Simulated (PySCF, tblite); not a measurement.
# C₈H₅F₃O: changes of charge, part 2 of 3

tblite 0.8.0 and PySCF 2.14.0. Atoms count from 0. Earlier steps stand in the parts before.

## (10) Single point (C8H5F3O): wB97X-D3(BJ)/ma-def2-SVP

Geometry: PBE0-D3(BJ)/ma-def2-SVP, that of another charge or spin state.

What the job is given:

```
{"job": {"kind": "sp", "xc": "wB97X", "basis": "ma-def2-SVP", "d3": "d3bj", "grid": 2}, "charge": 0, "multiplicity": 1}
O      3.788566    -0.492474    -0.146082
C      2.633942    -0.955788    -0.034324
C      1.414565    -0.212373    -0.062347
C      1.390655     1.214779    -0.238559
C      0.191756     1.906471    -0.252843
C     -1.043534     1.255684    -0.097276
C     -1.028778    -0.159348     0.076294
C     -2.326917    -0.863340     0.246899
F     -2.205814    -2.193216     0.406431
F     -3.166149    -0.689770    -0.806616
F     -3.030780    -0.422066     1.321246
C      0.159846    -0.863167     0.090917
H      2.493473    -2.061444     0.105743
H      2.346853     1.729238    -0.358914
H      0.203356     2.993638    -0.388642
H     -1.984857     1.807684    -0.107539
H      0.145253    -1.948646     0.225804
```

The log of the run:

```text
coarse grid: 16136 points
cycle   1  E = -681.8856648738  dE =  2.570e+00  |g| = 1.212e+00  |ddm| = 1.120e+01
cycle   2  E = -681.7164930305  dE =  1.692e-01  |g| = 1.635e+00  |ddm| = 1.235e+01
cycle   3  E = -682.1932101071  dE = -4.767e-01  |g| = 1.811e-01  |ddm| = 9.938e+00
cycle   4  E = -682.1987846747  dE = -5.575e-03  |g| = 8.674e-02  |ddm| = 5.429e-01
cycle   5  E = -682.2002631509  dE = -1.478e-03  |g| = 1.777e-02  |ddm| = 5.822e-01
cycle   6  E = -682.2003552862  dE = -9.214e-05  |g| = 5.932e-03  |ddm| = 1.273e-01
cycle   7  E = -682.2003719346  dE = -1.665e-05  |g| = 2.626e-03  |ddm| = 7.999e-02
cycle   8  E = -682.2003753467  dE = -3.412e-06  |g| = 9.024e-04  |ddm| = 3.350e-02
final grid: 162544 points
cycle   9  E = -682.3045132457  dE = -3.490e-05  |g| = 6.847e-03  |ddm| = 1.512e-01
cycle  10  E = -682.3045081582  dE =  5.088e-06  |g| = 8.839e-03  |ddm| = 4.869e-02
cycle  11  E = -682.3045219225  dE = -1.376e-05  |g| = 8.025e-04  |ddm| = 3.053e-02
cycle  12  E = -682.3045220401  dE = -1.176e-07  |g| = 3.043e-04  |ddm| = 2.307e-03
cycle  13  E = -682.3045220640  dE = -2.383e-08  |g| = 8.924e-05  |ddm| = 1.769e-03
cycle  14  E = -682.3045220668  dE = -2.821e-09  |g| = 2.678e-05  |ddm| = 4.005e-04
converged SCF energy = -682.3045220668
```

It took 26 s on 1 thread of Arm Neoverse V1, shared host; peak memory 1.1 GiB.

## (11) Single point (C₈H₅F₃O− (doublet), [O-][CH]c1cccc(C(F)(F)F)c1): wB97X-D3(BJ)/ma-def2-SVP

Geometry: PBE0-D3(BJ)/ma-def2-SVP.

The job, as its differences from that of step 10:

```diff
@@ -1,2 +1,2 @@
-{"job": {"kind": "sp", "xc": "wB97X", "basis": "ma-def2-SVP", "d3": "d3bj", "grid": 2}, "charge": 0, "multiplicity": 1}
+{"job": {"kind": "sp", "xc": "wB97X", "basis": "ma-def2-SVP", "d3": "d3bj", "grid": 2}, "charge": -1, "multiplicity": 2}
 O      3.788566    -0.492474    -0.146082
```

The log of the run:

```text
final grid: 162544 points
cycle   1  E = -682.3349673114  dE = -1.770e-02  |g| = 1.419e-01  |ddm| = 3.549e+00
cycle   2  E = -682.3397566699  dE = -4.789e-03  |g| = 1.129e-01  |ddm| = 1.369e+00
cycle   3  E = -682.3459388567  dE = -6.182e-03  |g| = 1.730e-02  |ddm| = 8.735e-01
cycle   4  E = -682.3461871299  dE = -2.483e-04  |g| = 8.292e-03  |ddm| = 5.962e-02
cycle   5  E = -682.3463664302  dE = -1.793e-04  |g| = 5.241e-03  |ddm| = 2.078e-01
cycle   6  E = -682.3464316852  dE = -6.525e-05  |g| = 2.497e-03  |ddm| = 6.330e-02
cycle   7  E = -682.3464515277  dE = -1.984e-05  |g| = 1.555e-03  |ddm| = 3.001e-02
cycle   8  E = -682.3464586411  dE = -7.113e-06  |g| = 6.983e-04  |ddm| = 1.334e-02
cycle   9  E = -682.3464602928  dE = -1.652e-06  |g| = 3.754e-04  |ddm| = 5.461e-03
cycle  10  E = -682.3464607656  dE = -4.728e-07  |g| = 2.307e-04  |ddm| = 4.431e-03
cycle  11  E = -682.3464609726  dE = -2.070e-07  |g| = 1.150e-04  |ddm| = 5.901e-03
cycle  12  E = -682.3464610108  dE = -3.821e-08  |g| = 6.093e-05  |ddm| = 2.430e-03
cycle  13  E = -682.3464610220  dE = -1.117e-08  |g| = 3.403e-05  |ddm| = 1.796e-03
cycle  14  E = -682.3464610245  dE = -2.537e-09  |g| = 2.373e-05  |ddm| = 1.784e-04
converged SCF energy = -682.3464610245
```

It took 66 s on 1 thread of Arm Neoverse V1, shared host; peak memory 1.4 GiB.

## (12) Single point (C₈H₅F₃O): wB97X-D3(BJ)/ma-def2-SVP in dichloromethane

Geometry: PBE0-D3(BJ)/ma-def2-SVP.

What the job is given:

```
{"job": {"kind": "sp", "xc": "wB97X", "basis": "ma-def2-SVP", "d3": "d3bj", "grid": 2, "solvent": "dichloromethane"}, "charge": 0, "multiplicity": 1}
O      3.734215    -0.486775    -0.200523
C      2.639117    -0.975423    -0.076363
C      1.374710    -0.203545    -0.076099
C      1.393254     1.186387    -0.238413
C      0.200609     1.902045    -0.235488
C     -1.012386     1.234614    -0.069351
C     -1.031380    -0.153254     0.092915
C     -2.356949    -0.844543     0.264744
F     -2.219408    -2.161386     0.439541
F     -3.145907    -0.663016    -0.804249
F     -3.026302    -0.366504     1.323828
C      0.159360    -0.874140     0.089150
H      2.513994    -2.080163     0.050399
H      2.357582     1.684105    -0.365581
H      0.209589     2.986481    -0.362568
H     -1.950855     1.793880    -0.066033
H      0.144888    -1.959374     0.215378
```

The log of the run:

```text
final grid: 162544 points
cycle   1  E = -682.3223185170  dE = -9.372e-04  |g| = 3.275e-02  |ddm| = 1.234e+00
cycle   2  E = -682.3223116670  dE =  6.850e-06  |g| = 3.761e-02  |ddm| = 2.840e-01
cycle   3  E = -682.3225746479  dE = -2.630e-04  |g| = 4.196e-03  |ddm| = 1.235e-01
cycle   4  E = -682.3225844498  dE = -9.802e-06  |g| = 1.843e-03  |ddm| = 6.521e-02
cycle   5  E = -682.3225858333  dE = -1.383e-06  |g| = 4.693e-04  |ddm| = 1.370e-02
cycle   6  E = -682.3225860105  dE = -1.772e-07  |g| = 2.186e-04  |ddm| = 5.155e-03
cycle   7  E = -682.3225860437  dE = -3.317e-08  |g| = 9.214e-05  |ddm| = 2.252e-03
cycle   8  E = -682.3225860501  dE = -6.406e-09  |g| = 2.305e-05  |ddm| = 1.038e-03
converged SCF energy = -682.3225860501
```

It took 23 s on 1 thread of Arm Neoverse V1, shared host; peak memory 1.5 GiB.

## (13) Single point (C8H5F3O− (doublet), [O-][CH]c1cccc(C(F)(F)F)c1): wB97X-D3(BJ)/ma-def2-SVP in dichloromethane

Geometry: PBE0-D3(BJ)/ma-def2-SVP.

What the job is given:

```
{"job": {"kind": "sp", "xc": "wB97X", "basis": "ma-def2-SVP", "d3": "d3bj", "grid": 2, "solvent": "dichloromethane"}, "charge": -1, "multiplicity": 2}
O      3.788566    -0.492474    -0.146082
C      2.633942    -0.955788    -0.034324
C      1.414565    -0.212373    -0.062347
C      1.390655     1.214779    -0.238559
C      0.191756     1.906471    -0.252843
C     -1.043534     1.255684    -0.097276
C     -1.028778    -0.159348     0.076294
C     -2.326917    -0.863340     0.246899
F     -2.205814    -2.193216     0.406431
F     -3.166149    -0.689770    -0.806616
F     -3.030780    -0.422066     1.321246
C      0.159846    -0.863167     0.090917
H      2.493473    -2.061444     0.105743
H      2.346853     1.729238    -0.358914
H      0.203356     2.993638    -0.388642
H     -1.984857     1.807684    -0.107539
H      0.145253    -1.948646     0.225804
```

The log of the run:

```text
final grid: 162544 points
cycle   1  E = -682.4164292767  dE = -1.914e-03  |g| = 2.508e-02  |ddm| = 2.492e+00
cycle   2  E = -682.4167006680  dE = -2.714e-04  |g| = 2.275e-02  |ddm| = 3.745e-01
cycle   3  E = -682.4169497363  dE = -2.491e-04  |g| = 6.471e-03  |ddm| = 1.445e-01
cycle   4  E = -682.4170264530  dE = -7.672e-05  |g| = 3.633e-03  |ddm| = 8.922e-02
cycle   5  E = -682.4170736226  dE = -4.717e-05  |g| = 2.031e-03  |ddm| = 5.963e-02
cycle   6  E = -682.4170933794  dE = -1.976e-05  |g| = 1.186e-03  |ddm| = 5.478e-02
cycle   7  E = -682.4171014943  dE = -8.115e-06  |g| = 5.156e-04  |ddm| = 4.551e-02
cycle   8  E = -682.4171027583  dE = -1.264e-06  |g| = 3.195e-04  |ddm| = 6.853e-03
cycle   9  E = -682.4171032737  dE = -5.154e-07  |g| = 1.845e-04  |ddm| = 3.400e-03
cycle  10  E = -682.4171035044  dE = -2.307e-07  |g| = 1.076e-04  |ddm| = 2.431e-03
cycle  11  E = -682.4171035655  dE = -6.115e-08  |g| = 6.353e-05  |ddm| = 1.200e-03
cycle  12  E = -682.4171035869  dE = -2.135e-08  |g| = 4.023e-05  |ddm| = 1.330e-03
cycle  13  E = -682.4171035949  dE = -8.007e-09  |g| = 2.530e-05  |ddm| = 4.095e-04
converged SCF energy = -682.4171035949
```

Run time: 54 s. Hardware: 1 thread of Arm Neoverse V1, shared host; peak memory 1.5 GiB.

## (14) Changes of charge: wB97X-D3(BJ)/ma-def2-SVP

This step combines the energies above: geometries from PBE0-D3(BJ)/ma-def2-SVP, zero-point and thermal terms from GFN2-xTB.

What the job is given:

```
{"job": {"kind": "rx", "dirs": [-1], "geom": {"xc": "PBE0", "basis": "ma-def2-SVP", "d3": "d3bj", "grid": 1}, "level": {"xc": "wB97X", "basis": "ma-def2-SVP", "d3": "d3bj", "solvents": ["dichloromethane"]}}, "charge": 0, "multiplicity": 1}
O      3.734215    -0.486775    -0.200523
C      2.639117    -0.975423    -0.076363
C      1.374710    -0.203545    -0.076099
C      1.393254     1.186387    -0.238413
C      0.200609     1.902045    -0.235488
C     -1.012386     1.234614    -0.069351
C     -1.031380    -0.153254     0.092915
C     -2.356949    -0.844543     0.264744
F     -2.219408    -2.161386     0.439541
F     -3.145907    -0.663016    -0.804249
F     -3.026302    -0.366504     1.323828
C      0.159360    -0.874140     0.089150
H      2.513994    -2.080163     0.050399
H      2.357582     1.684105    -0.365581
H      0.209589     2.986481    -0.362568
H     -1.950855     1.793880    -0.066033
H      0.144888    -1.959374     0.215378
```

Output (the driver's rows laid out field by field):

```text
ionisation and electron attachment, wB97X-D3(BJ)/ma-def2-SVP // PBE0-D3(BJ)/ma-def2-SVP

row 1
  change                  reduction
  charge                  -1
  multiplicity            2
  vertical_ev             0.6379
  vertical_s2             0.779
  formula                 C8H5F3O
  smiles                  [O-][CH]c1cccc(C(F)(F)F)c1
  kept                    yes
  pieces                  1
  point_group             Cs
  adiabatic_electronic_ev 0.9087
  adiabatic_ev            0.9881
  free_energy_ev          0.9936
  s2                      0.786
  bonds_moved             1 2 1.481 1.428; 0 1 1.206 1.249; 2 3 1.4 1.438; 5 6 1.397 1.426
  spin_on                 5 C 0.358; 3 C 0.255; 0 O 0.237; 1 C 0.172
  charge_moved            0 O -0.202; 5 C -0.152; 1 C -0.136; 3 C -0.098
  vertical_back_ev        1.1412
  relaxation_parent_ev    0.2325
  relaxation_ion_ev       0.2708
  reorganisation_ev       0.5033
  solution                solvent dichloromethane, absolute_potential_v 2.6569, solvation_parent_kj -24.99, solvation_ion_kj -185.47
```

Wall time 17 min (1 thread of Arm Neoverse V1, shared host); peak memory 1.5 GiB.

Energy taken up on oxidation, or given off on reduction (eV; adiabatic with zero-point energy):

| change | product | vertical | adiabatic | free energy | reorganisation | ⟨S²⟩ |
| --- | --- | --- | --- | --- | --- | --- |
| reduction (multiplicity 2) | [O-][CH]c1cccc(C(F)(F)F)c1 | 0.64 | 0.99 | 0.99 | 0.50 | 0.79 |

On reduction to multiplicity 2 charge changes most on O0 (-0.20 e), C5 (-0.15 e), C1 (-0.14 e); the spin sits on C5 (0.36), C3 (0.26), O0 (0.24); the bond C1–C2 goes from 1.481 to 1.428 Å; the absolute potential is 2.66 V in dichloromethane.

## (15) Single point (C8H5F3O): B97-2/aug-cc-pVDZ

Geometry: PBE0-D3(BJ)/ma-def2-SVP.

The job, as its differences from that of step 14:

```diff
@@ -1,2 +1,2 @@
-{"job": {"kind": "rx", "dirs": [-1], "geom": {"xc": "PBE0", "basis": "ma-def2-SVP", "d3": "d3bj", "grid": 1}, "level": {"xc": "wB97X", "basis": "ma-def2-SVP", "d3": "d3bj", "solvents": ["dichloromethane"]}}, "charge": 0, "multiplicity": 1}
+{"job": {"kind": "sp", "xc": "B97-2", "basis": "aug-cc-pVDZ", "grid": 4}, "charge": 0, "multiplicity": 1}
 O      3.734215    -0.486775    -0.200523
```

The log of the run:

```text
coarse grid: 16136 points
cycle   1  E = -682.2355269923  dE =  2.282e+00  |g| = 1.135e+00  |ddm| = 2.935e+01
cycle   2  E = -681.5449040836  dE =  6.906e-01  |g| = 2.192e+00  |ddm| = 1.377e+01
cycle   3  E = -682.4560124857  dE = -9.111e-01  |g| = 3.396e-01  |ddm| = 1.046e+01
cycle   4  E = -682.4789031361  dE = -2.289e-02  |g| = 1.010e-01  |ddm| = 1.536e+00
cycle   5  E = -682.4806639091  dE = -1.761e-03  |g| = 2.692e-02  |ddm| = 4.868e-01
cycle   6  E = -682.4808213119  dE = -1.574e-04  |g| = 1.082e-02  |ddm| = 1.878e-01
cycle   7  E = -682.4808498729  dE = -2.856e-05  |g| = 3.310e-03  |ddm| = 5.797e-02
cycle   8  E = -682.4808527497  dE = -2.877e-06  |g| = 8.244e-04  |ddm| = 1.658e-02
final grid: 422176 points
cycle   9  E = -682.4882561697  dE = -8.323e-05  |g| = 8.737e-03  |ddm| = 1.156e+00
cycle  10  E = -682.4882389363  dE =  1.723e-05  |g| = 1.309e-02  |ddm| = 8.446e-02
cycle  11  E = -682.4882677207  dE = -2.878e-05  |g| = 2.602e-03  |ddm| = 4.085e-02
cycle  12  E = -682.4882690272  dE = -1.307e-06  |g| = 4.071e-04  |ddm| = 8.138e-03
cycle  13  E = -682.4882690533  dE = -2.606e-08  |g| = 1.722e-04  |ddm| = 3.265e-03
cycle  14  E = -682.4882690594  dE = -6.126e-09  |g| = 6.961e-05  |ddm| = 1.507e-03
converged SCF energy = -682.4882690594
```

It took 65 s on 1 thread of Arm Neoverse V1, shared host; peak memory 1.3 GiB.

## (16) Single point (C₈H₅F₃O− (doublet)): B97-2/aug-cc-pVDZ

Geometry: PBE0-D3(BJ)/ma-def2-SVP, that of another charge or spin state.

The job, as its differences from that of step 15:

```diff
@@ -1,2 +1,2 @@
-{"job": {"kind": "sp", "xc": "B97-2", "basis": "aug-cc-pVDZ", "grid": 4}, "charge": 0, "multiplicity": 1}
+{"job": {"kind": "sp", "xc": "B97-2", "basis": "aug-cc-pVDZ", "grid": 4}, "charge": -1, "multiplicity": 2}
 O      3.734215    -0.486775    -0.200523
```

The log of the run:

```text
final grid: 422176 points
cycle   1  E = -682.3325994989  dE =  1.480e-01  |g| = 4.541e-01  |ddm| = 3.767e+02
cycle   2  E = -682.0530838013  dE =  2.795e-01  |g| = 8.516e-01  |ddm| = 3.767e+02
cycle   3  E = -682.4803540444  dE = -4.273e-01  |g| = 2.148e-01  |ddm| = 3.930e+00
cycle   4  E = -682.4995629086  dE = -1.921e-02  |g| = 1.112e-01  |ddm| = 1.316e+00
cycle   5  E = -682.5085151968  dE = -8.952e-03  |g| = 3.704e-02  |ddm| = 1.105e+00
cycle   6  E = -682.5093807389  dE = -8.655e-04  |g| = 1.575e-02  |ddm| = 5.456e-01
cycle   7  E = -682.5095402539  dE = -1.595e-04  |g| = 7.935e-03  |ddm| = 2.757e-01
cycle   8  E = -682.5095759025  dE = -3.565e-05  |g| = 3.001e-03  |ddm| = 7.370e-02
cycle   9  E = -682.5095844853  dE = -8.583e-06  |g| = 1.491e-03  |ddm| = 4.048e-02
cycle  10  E = -682.5095876728  dE = -3.188e-06  |g| = 9.356e-04  |ddm| = 2.656e-02
cycle  11  E = -682.5095886021  dE = -9.293e-07  |g| = 3.056e-04  |ddm| = 1.188e-02
cycle  12  E = -682.5095888353  dE = -2.332e-07  |g| = 2.039e-04  |ddm| = 7.442e-03
cycle  13  E = -682.5095888904  dE = -5.515e-08  |g| = 1.165e-04  |ddm| = 2.564e-03
cycle  14  E = -682.5095889261  dE = -3.566e-08  |g| = 6.931e-05  |ddm| = 2.921e-03
cycle  15  E = -682.5095889354  dE = -9.311e-09  |g| = 4.460e-05  |ddm| = 1.732e-03
converged SCF energy = -682.5095889354
```

Run time: 3.3 min. Hardware: 1 thread of Arm Neoverse V1, shared host; peak memory 1.6 GiB.

## (17) Single point (C₈H₅F₃O): B97-2/aug-cc-pVDZ

Geometry: PBE0-D3(BJ)/ma-def2-SVP, that of another charge or spin state.

What the job is given:

```
{"job": {"kind": "sp", "xc": "B97-2", "basis": "aug-cc-pVDZ", "grid": 4}, "charge": 0, "multiplicity": 1}
O      3.788566    -0.492474    -0.146082
C      2.633942    -0.955788    -0.034324
C      1.414565    -0.212373    -0.062347
C      1.390655     1.214779    -0.238559
C      0.191756     1.906471    -0.252843
C     -1.043534     1.255684    -0.097276
C     -1.028778    -0.159348     0.076294
C     -2.326917    -0.863340     0.246899
F     -2.205814    -2.193216     0.406431
F     -3.166149    -0.689770    -0.806616
F     -3.030780    -0.422066     1.321246
C      0.159846    -0.863167     0.090917
H      2.493473    -2.061444     0.105743
H      2.346853     1.729238    -0.358914
H      0.203356     2.993638    -0.388642
H     -1.984857     1.807684    -0.107539
H      0.145253    -1.948646     0.225804
```

The log of the run:

```text
coarse grid: 16136 points
cycle   1  E = -682.2148460501  dE =  2.133e+00  |g| = 1.154e+00  |ddm| = 2.676e+01
cycle   2  E = -681.2997240491  dE =  9.151e-01  |g| = 2.394e+00  |ddm| = 1.529e+01
cycle   3  E = -682.4389476122  dE = -1.139e+00  |g| = 4.031e-01  |ddm| = 1.253e+01
cycle   4  E = -682.4713507313  dE = -3.240e-02  |g| = 1.223e-01  |ddm| = 1.657e+00
cycle   5  E = -682.4738746577  dE = -2.524e-03  |g| = 3.322e-02  |ddm| = 5.808e-01
cycle   6  E = -682.4741129425  dE = -2.383e-04  |g| = 1.441e-02  |ddm| = 2.197e-01
cycle   7  E = -682.4741605198  dE = -4.758e-05  |g| = 4.597e-03  |ddm| = 6.299e-02
cycle   8  E = -682.4741659456  dE = -5.426e-06  |g| = 1.299e-03  |ddm| = 2.044e-02
final grid: 422176 points
cycle   9  E = -682.4816751777  dE = -8.289e-05  |g| = 9.280e-03  |ddm| = 1.106e+00
cycle  10  E = -682.4816434418  dE =  3.174e-05  |g| = 1.581e-02  |ddm| = 9.412e-02
cycle  11  E = -682.4816880983  dE = -4.466e-05  |g| = 3.435e-03  |ddm| = 4.583e-02
cycle  12  E = -682.4816903549  dE = -2.257e-06  |g| = 4.350e-04  |ddm| = 9.512e-03
cycle  13  E = -682.4816903841  dE = -2.926e-08  |g| = 1.895e-04  |ddm| = 3.640e-03
cycle  14  E = -682.4816903915  dE = -7.411e-09  |g| = 7.658e-05  |ddm| = 1.584e-03
converged SCF energy = -682.4816903915
```

It took 64 s on 1 thread of Arm Neoverse V1, shared host; peak memory 1.3 GiB.

## (18) Single point (C8H5F3O− (doublet), [O-][CH]c1cccc(C(F)(F)F)c1): B97-2/aug-cc-pVDZ

Geometry: PBE0-D3(BJ)/ma-def2-SVP.

The job, as its differences from that of step 17:

```diff
@@ -1,2 +1,2 @@
-{"job": {"kind": "sp", "xc": "B97-2", "basis": "aug-cc-pVDZ", "grid": 4}, "charge": 0, "multiplicity": 1}
+{"job": {"kind": "sp", "xc": "B97-2", "basis": "aug-cc-pVDZ", "grid": 4}, "charge": -1, "multiplicity": 2}
 O      3.788566    -0.492474    -0.146082
```

The log of the run:

```text
final grid: 422176 points
cycle   1  E = -682.4747433384  dE =  1.561e-02  |g| = 2.781e-01  |ddm| = 4.184e+00
cycle   2  E = -682.4162024909  dE =  5.854e-02  |g| = 4.283e-01  |ddm| = 4.447e+00
cycle   3  E = -682.5140989658  dE = -9.790e-02  |g| = 9.461e-02  |ddm| = 2.235e+00
cycle   4  E = -682.5190938592  dE = -4.995e-03  |g| = 1.588e-02  |ddm| = 5.259e-01
cycle   5  E = -682.5192252070  dE = -1.313e-04  |g| = 7.347e-03  |ddm| = 1.194e-01
cycle   6  E = -682.5192552629  dE = -3.006e-05  |g| = 2.997e-03  |ddm| = 5.996e-02
cycle   7  E = -682.5192620237  dE = -6.761e-06  |g| = 1.948e-03  |ddm| = 2.879e-02
cycle   8  E = -682.5192656952  dE = -3.672e-06  |g| = 8.673e-04  |ddm| = 2.527e-02
cycle   9  E = -682.5192665841  dE = -8.888e-07  |g| = 4.041e-04  |ddm| = 1.525e-02
cycle  10  E = -682.5192667287  dE = -1.446e-07  |g| = 1.662e-04  |ddm| = 5.086e-03
cycle  11  E = -682.5192667614  dE = -3.271e-08  |g| = 8.512e-05  |ddm| = 2.667e-03
cycle  12  E = -682.5192667700  dE = -8.607e-09  |g| = 4.641e-05  |ddm| = 1.371e-03
converged SCF energy = -682.5192667700
```

Run time: 2.6 min. Hardware: 1 thread of Arm Neoverse V1, shared host; peak memory 1.5 GiB.

## (19) Changes of charge: B97-2/aug-cc-pVDZ

This step combines the energies above: geometries from PBE0-D3(BJ)/ma-def2-SVP, zero-point and thermal terms from GFN2-xTB.

What the job is given:

```
{"job": {"kind": "rx", "dirs": [-1], "geom": {"xc": "PBE0", "basis": "ma-def2-SVP", "d3": "d3bj", "grid": 1}, "level": {"xc": "B97-2", "basis": "aug-cc-pVDZ", "grid": 4}}, "charge": 0, "multiplicity": 1}
O      3.734215    -0.486775    -0.200523
C      2.639117    -0.975423    -0.076363
C      1.374710    -0.203545    -0.076099
C      1.393254     1.186387    -0.238413
C      0.200609     1.902045    -0.235488
C     -1.012386     1.234614    -0.069351
C     -1.031380    -0.153254     0.092915
C     -2.356949    -0.844543     0.264744
F     -2.219408    -2.161386     0.439541
F     -3.145907    -0.663016    -0.804249
F     -3.026302    -0.366504     1.323828
C      0.159360    -0.874140     0.089150
H      2.513994    -2.080163     0.050399
H      2.357582     1.684105    -0.365581
H      0.209589     2.986481    -0.362568
H     -1.950855     1.793880    -0.066033
H      0.144888    -1.959374     0.215378
```

Output (the driver's rows laid out field by field):

```text
ionisation and electron attachment, B97-2/aug-cc-pVDZ // PBE0-D3(BJ)/ma-def2-SVP

row 1
  change                  reduction
  charge                  -1
  multiplicity            2
  vertical_ev             0.5801
  vertical_s2             0.76
  formula                 C8H5F3O
  smiles                  [O-][CH]c1cccc(C(F)(F)F)c1
  kept                    yes
  pieces                  1
  point_group             Cs
  adiabatic_electronic_ev 0.8435
  adiabatic_ev            0.9229
  free_energy_ev          0.9284
  s2                      0.763
  bonds_moved             1 2 1.481 1.428; 0 1 1.206 1.249; 2 3 1.4 1.438; 5 6 1.397 1.426
  spin_on                 5 C 0.325; 3 C 0.23; 0 O 0.219; 1 C 0.189
  charge_moved            0 O -0.193; 5 C -0.147; 1 C -0.139; 3 C -0.098
  vertical_back_ev        1.0225
  relaxation_parent_ev    0.179
  relaxation_ion_ev       0.2633
  reorganisation_ev       0.4423
```

Run time: 8.1 min. Hardware: 1 thread of Arm Neoverse V1, shared host; peak memory 1.5 GiB.

Energy taken up on oxidation, or given off on reduction (eV; adiabatic with zero-point energy):

| change | product | vertical | adiabatic | free energy | reorganisation | ⟨S²⟩ |
| --- | --- | --- | --- | --- | --- | --- |
| reduction (multiplicity 2) | [O-][CH]c1cccc(C(F)(F)F)c1 | 0.58 | 0.92 | 0.93 | 0.44 | 0.76 |

On reduction to multiplicity 2 charge changes most on O0 (-0.19 e), C5 (-0.15 e), C1 (-0.14 e); the spin sits on C5 (0.33), C3 (0.23), O0 (0.22); the bond C1–C2 goes from 1.481 to 1.428 Å.

(Continued in part 3 of 3.)
